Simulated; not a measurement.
# Na3P: the cost of one run

Program: an electronic-structure code. Level of theory: DFT PBE, scalar-relativistic, plane waves, PAW. These are calculated values, not measurements.

1 further run of the same task is left out (it didn't finish).

## 1. The starting structure

It takes space group P4/mmm (No. 123, tetragonal). The conventional cell has a = 4.061 Å, b = 4.061 Å, c = 6.463 Å, α = 90.00°, β = 90.00°, γ = 90.00°. Na (site symmetry mmm) is surrounded by 2 P at 2.03 Å. Around Na (site symmetry 4/mmm) lie 12 Na at 3.82 to 4.06 Å and 8 P at 4.32 Å. P (site symmetry 4/mmm) is surrounded by 4 Na at 2.03 Å.

Structure file:

```xyz
4
Lattice="4.0611 0.0000 0.0000 0.0000 4.0611 0.0000 0.0000 0.0000 6.4630" Properties=species:S:1:pos:R:3 pbc="T T T"
Na    2.0306    0.0000    3.2315
Na    0.0000    2.0306    3.2315
Na    0.0000    0.0000    0.0000
P     2.0306    2.0306    3.2315
```

The cell is invented: random cell by space group and Wyckoff sites (P4/mmm, No. 123). Its size is a rough estimate.

## 2. Probe: one point on a coarse mesh

The input, input.yaml:

```yaml
crystal:
  lattice:
    - [4.06111436, 0.0, 0.0]
    - [0.0, 4.06111436, 0.0]
    - [0.0, 0.0, 6.46302535]
  atoms:
    - { symbol: Na, position: [0.5, 0.0, 0.5] }
    - { symbol: Na, position: [0.0, 0.5, 0.5] }
    - { symbol: Na, position: [0.0, 0.0, 0.0] }
    - { symbol: P, position: [0.5, 0.5, 0.5] }
basis:
  ecutwfc: 420
kpoints:
  mp_grid: { grid: [4, 4, 4] }
hamiltonian:
  xc: pbe
scf:
  occupations: { method: gaussian, width: 0.1 }
  lower_state_search: "off"
output:
  forces: true
  stress: true
  eigenvalues: true
```

Command:

```sh
$ dft run input.yaml --threads 1 --pin off --max-ram 2048MiB --backend cpu --events-out ev --progress --plain --runs-dir out
```

What time and memory should one allow on 1 thread of Arm Neoverse V1, shared host?

About 3.9 s, with a peak of 0.33 GiB.
